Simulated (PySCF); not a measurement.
# [Ra(H2O)2]2+: forces at shaken geometries

How stiff is [Ra(H2O)2]2+? Its atoms are displaced at random by several amounts. The species was built from a template and needn't be a known compound.

Method: PBE, Ra CRENBL with ECP78, O def2-SVP, H def2-SVP; scalar-relativistic core potentials, no spin–orbit coupling; program: PySCF 2.14.0.

1 further run of the same task is left out (for a known fault of the program).

**1. Where the work starts**

7 atoms, charge 2, spin multiplicity 1.

Bond lengths: Ra1–O2 2.740 Å, Ra1–O5 2.740 Å, O2–H3 0.983 Å, O2–H4 0.983 Å, O5–H6 0.983 Å, O5–H7 0.983 Å. Angles: O2–Ra1–O5 180.0°, Ra1–O2–H3 128.8°, Ra1–O2–H4 128.8°, H3–O2–H4 102.3°, Ra1–O5–H6 128.8°, Ra1–O5–H7 128.8°, H6–O5–H7 102.3°.

Geometry (Å):

```csv
atom,x (Å),y (Å),z (Å)
Ra1,0.0000,0.0000,0.0000
O2,0.0000,0.0000,2.7404
H3,0.5413,0.5413,3.3564
H4,-0.5413,-0.5413,3.3564
O5,0.0000,0.0000,-2.7404
H6,0.5413,-0.5413,-3.3564
H7,-0.5413,0.5413,-3.3564
```

Formal oxidation states: Ra +2. An earlier session relaxed this geometry at PBE, Ra CRENBL with ECP78, O def2-SVP, H def2-SVP (singlet, point group D2d).

Its energy there is -176.193224 Eh.

**2. Atoms moved at random, σ = 0.03 Å**

run.py (the lines that set the calculation)

```python
mol = gto.M(atom='''
Ra    -0.03447     0.01175     0.06114
O     -0.01749    -0.01568     2.74402
H      0.55703     0.53611     3.33983
H     -0.52275    -0.58208     3.33642
O      0.00565     0.00826    -2.74446
H      0.54323    -0.56447    -3.36340
H     -0.53121     0.60611    -3.37354''',
    basis={'Ra': 'CRENBL', 'O': 'def2-SVP', 'H': 'def2-SVP'},
    ecp={'Ra': 'CRENBL'},
    charge=2, spin=0)
mf = dft.RKS(mol, xc='PBE')
mf.grids.atom_grid = (50, 194)
mf = mf.density_fit()  # fitting sets: Ra AutoAux, O def2-universal-JKFIT, H def2-universal-JKFIT
mf.conv_tol = 1e-08; mf.max_cycle = 55
mf.kernel(dm0)  # dm0: the density of the relaxed state
```

Started as:

```
$ OMP_NUM_THREADS=2 python run.py
```

Log:

```text
init E= -176.157911135267
  HOMO = -0.609772425229555  LUMO = -0.395224322737004  gap/eV = 5.83815
cycle= 1 E= -176.189687200759  delta_E= -0.0318  |g|= 0.0596  |ddm|= 0.177
  HOMO = -0.57133260507289  LUMO = -0.389749250220458  gap/eV = 4.94113
cycle= 2 E= -176.188122900372  delta_E= 0.00156  |g|= 0.111  |ddm|= 0.248
  HOMO = -0.588984017389993  LUMO = -0.389885633323125  gap/eV = 5.41774
cycle= 3 E= -176.190469588876  delta_E= -0.00235  |g|= 0.00823  |ddm|= 0.132
  HOMO = -0.589392621505731  LUMO = -0.389806708882844  gap/eV = 5.43101
cycle= 4 E= -176.190483018594  delta_E= -1.34e-05  |g|= 0.00141  |ddm|= 0.00906
  HOMO = -0.589574389108662  LUMO = -0.389831502060911  gap/eV = 5.43528
cycle= 5 E= -176.190483458592  delta_E= -4.4e-07  |g|= 0.000331  |ddm|= 0.0028
  HOMO = -0.589633144901313  LUMO = -0.389838851772154  gap/eV = 5.43668
cycle= 6 E= -176.190483482552  delta_E= -2.4e-08  |g|= 9.81e-05  |ddm|= 0.000388
  HOMO = -0.589632492298954  LUMO = -0.389838377565372  gap/eV = 5.43667
cycle= 7 E= -176.190483484226  delta_E= -1.67e-09  |g|= 2.12e-05  |ddm|= 0.000123
  HOMO = -0.589632876687777  LUMO = -0.389838347225513  gap/eV = 5.43669
Extra cycle  E= -176.190483484036  delta_E= 1.9e-10  |g|= 3.89e-05  |ddm|= 8.67e-05
converged SCF energy = -176.190483484036
```

Wall time 1.8 s (2 threads of Arm Neoverse V2, shared host).

It gives: E = -176.190483 Eh (+0.075 eV from the relaxed state), HOMO -16.04 eV, LUMO -10.61 eV, Mulliken charge on Ra1 +1.65 e, largest force component 1.024 eV/Å. 

```
atom      Fx      Fy  Fz (eV/Å)
 Ra1  -0.013   0.003     -0.474
  O2   0.877   0.867     -0.350
  H3  -0.437  -0.411     -0.163
  H4  -0.424  -0.462      0.762
  O5  -0.414   0.482     -1.024
  H6  -0.508   0.544      0.387
  H7   0.918  -1.023      0.862
```

**3. Atoms moved at random, σ = 0.1 Å**

run.py (the lines that set the calculation)

```python
mol = gto.M(atom='''
Ra     0.04049    -0.00141    -0.18375
O      0.05931     0.09617     2.74279
H      0.36042     0.58497     3.35595
H     -0.60169    -0.55911     3.45465
O      0.14542     0.04159    -2.82848
H      0.57231    -0.55567    -3.39935
H     -0.57626     0.39346    -3.14181''',
    basis={'Ra': 'CRENBL', 'O': 'def2-SVP', 'H': 'def2-SVP'},
    ecp={'Ra': 'CRENBL'},
    charge=2, spin=0)
mf = dft.RKS(mol, xc='PBE')
mf.grids.atom_grid = (50, 194)
mf = mf.density_fit()  # fitting sets: Ra AutoAux, O def2-universal-JKFIT, H def2-universal-JKFIT
mf.conv_tol = 1e-08; mf.max_cycle = 55
mf.kernel(dm0)  # dm0: the density of the relaxed state
```

Started as:

```
$ OMP_NUM_THREADS=2 python run.py
```

Log:

```text
init E= -176.118040510092
  HOMO = -0.627059246887286  LUMO = -0.402208311258327  gap/eV = 6.11851
cycle= 1 E= -176.112501221792  delta_E= 0.00554  |g|= 0.175  |ddm|= 0.779
  HOMO = -0.540221992483204  LUMO = -0.39399571866554  gap/eV = 3.97902
cycle= 2 E= -176.106459581823  delta_E= 0.00604  |g|= 0.253  |ddm|= 0.577
  HOMO = -0.584829837852453  LUMO = -0.394361802866214  gap/eV = 5.18290
cycle= 3 E= -176.117742151457  delta_E= -0.0113  |g|= 0.0623  |ddm|= 0.367
  HOMO = -0.578194771176261  LUMO = -0.393957733143214  gap/eV = 5.01335
cycle= 4 E= -176.118504703653  delta_E= -0.000763  |g|= 0.0064  |ddm|= 0.0618
  HOMO = -0.578638742435299  LUMO = -0.394034854679433  gap/eV = 5.02333
cycle= 5 E= -176.118511224319  delta_E= -6.52e-06  |g|= 0.00337  |ddm|= 0.0137
  HOMO = -0.578601902342083  LUMO = -0.394060730386293  gap/eV = 5.02162
cycle= 6 E= -176.118513177232  delta_E= -1.95e-06  |g|= 0.000526  |ddm|= 0.00477
  HOMO = -0.578628570160323  LUMO = -0.394057746267425  gap/eV = 5.02243
cycle= 7 E= -176.118513240945  delta_E= -6.37e-08  |g|= 6.06e-05  |ddm|= 0.000636
  HOMO = -0.578627181371509  LUMO = -0.394056519810757  gap/eV = 5.02242
cycle= 8 E= -176.118513241957  delta_E= -1.01e-09  |g|= 1.03e-05  |ddm|= 0.000124
  HOMO = -0.578629763903866  LUMO = -0.394057234387088  gap/eV = 5.02247
Extra cycle  E= -176.118513241939  delta_E= 1.85e-11  |g|= 1.44e-05  |ddm|= 2.46e-05
converged SCF energy = -176.118513241939
```

It took 1.9 s on 2 threads of Arm Neoverse V2, shared host.

It gives: E = -176.118513 Eh (+2.033 eV from the relaxed state), HOMO -15.75 eV, LUMO -10.72 eV, Mulliken charge on Ra1 +1.66 e, largest force component 9.296 eV/Å. 

```
atom      Fx      Fy  Fz (eV/Å)
 Ra1   0.161   0.049      1.135
  O2  -7.012  -9.296     -5.214
  H3   4.422   6.871      7.816
  H4   2.552   2.393     -3.116
  O5   5.705  -1.810      5.666
  H6   0.945  -1.441     -2.215
  H7  -6.772   3.235     -4.072
```

**4. Atoms moved at random, σ = 0.15 Å**

run.py (the lines that set the calculation)

```python
mol = gto.M(atom='''
Ra    -0.10141    -0.21771    -0.07775
O     -0.08973     0.16081     2.55176
H      0.48293     0.57007     3.22567
H     -0.41597    -0.48963     3.53542
O     -0.05664    -0.02178    -2.88653
H      0.76231    -0.59669    -2.98835
H     -0.58149     0.59491    -3.36022''',
    basis={'Ra': 'CRENBL', 'O': 'def2-SVP', 'H': 'def2-SVP'},
    ecp={'Ra': 'CRENBL'},
    charge=2, spin=0)
mf = dft.RKS(mol, xc='PBE')
mf.grids.atom_grid = (50, 194)
mf = mf.density_fit()  # fitting sets: Ra AutoAux, O def2-universal-JKFIT, H def2-universal-JKFIT
mf.conv_tol = 1e-08; mf.max_cycle = 55
mf.kernel(dm0)  # dm0: the density of the relaxed state
```

Started as:

```
$ OMP_NUM_THREADS=2 python run.py
```

Log:

```text
init E= -175.832478880229
  HOMO = -0.700652322934069  LUMO = -0.460483129269033  gap/eV = 6.53534
cycle= 1 E= -176.088183259608  delta_E= -0.256  |g|= 0.396  |ddm|= 1.06
  HOMO = -0.520370140448019  LUMO = -0.392142697150764  gap/eV = 3.48925
cycle= 2 E= -176.009517534257  delta_E= 0.0787  |g|= 0.754  |ddm|= 2.13
  HOMO = -0.596592728576625  LUMO = -0.39476732050862  gap/eV = 5.49195
cycle= 3 E= -176.117460257488  delta_E= -0.108  |g|= 0.0873  |ddm|= 1.49
  HOMO = -0.596725314080232  LUMO = -0.394251306396523  gap/eV = 5.50960
cycle= 4 E= -176.118820920432  delta_E= -0.00136  |g|= 0.0343  |ddm|= 0.0929
  HOMO = -0.592532027582847  LUMO = -0.394607790697151  gap/eV = 5.38579
cycle= 5 E= -176.119049026914  delta_E= -0.000228  |g|= 0.00574  |ddm|= 0.0566
  HOMO = -0.593021960370124  LUMO = -0.394769770290633  gap/eV = 5.39472
cycle= 6 E= -176.119054950631  delta_E= -5.92e-06  |g|= 0.00116  |ddm|= 0.00771
  HOMO = -0.593046210761907  LUMO = -0.394764441097927  gap/eV = 5.39552
cycle= 7 E= -176.119055310054  delta_E= -3.59e-07  |g|= 0.000178  |ddm|= 0.00174
  HOMO = -0.593070238038605  LUMO = -0.394761209590207  gap/eV = 5.39626
cycle= 8 E= -176.119055317484  delta_E= -7.43e-09  |g|= 3.92e-05  |ddm|= 0.000553
  HOMO = -0.593080993034981  LUMO = -0.394764748307281  gap/eV = 5.39646
Extra cycle  E= -176.119055316777  delta_E= 7.07e-10  |g|= 7.35e-05  |ddm|= 0.000131
converged SCF energy = -176.119055316777
```

Run time: 1.8 s. Hardware: 2 threads of Arm Neoverse V2, shared host.

Result: E = -176.119055 Eh (+2.018 eV from the relaxed state), HOMO -16.14 eV, LUMO -10.74 eV, Mulliken charge on Ra1 +1.62 e, largest force component 5.013 eV/Å. 

```
atom      Fx      Fy  Fz (eV/Å)
 Ra1  -0.242   0.049     -0.226
  O2  -1.260  -3.229      5.013
  H3   0.978   1.401     -0.453
  H4   0.344   1.838     -4.355
  O5   1.650  -2.566      4.445
  H6  -1.432   1.598     -1.979
  H7  -0.039   0.908     -2.445
```

**5. Results**

| σ (Å) | energy rise (eV) | harmonic estimate −½ F·u (eV) | largest force component (eV/Å) |
| --- | --- | --- | --- |
| 0.03 | 0.075 | 0.074 | 1.02 |
| 0.1 | 2.033 | 1.623 | 9.30 |
| 0.15 | 2.018 | 1.840 | 5.01 |

Every displacement raises the energy. For a harmonic well the rise equals −½ F·u; the two differ by at most 20 % here (a move with σ = 0.1 Å), from anharmonicity, the grid and the small forces left at the relaxed point. These are double-zeta-type bases without diffuse functions. Spin–orbit coupling is left out.
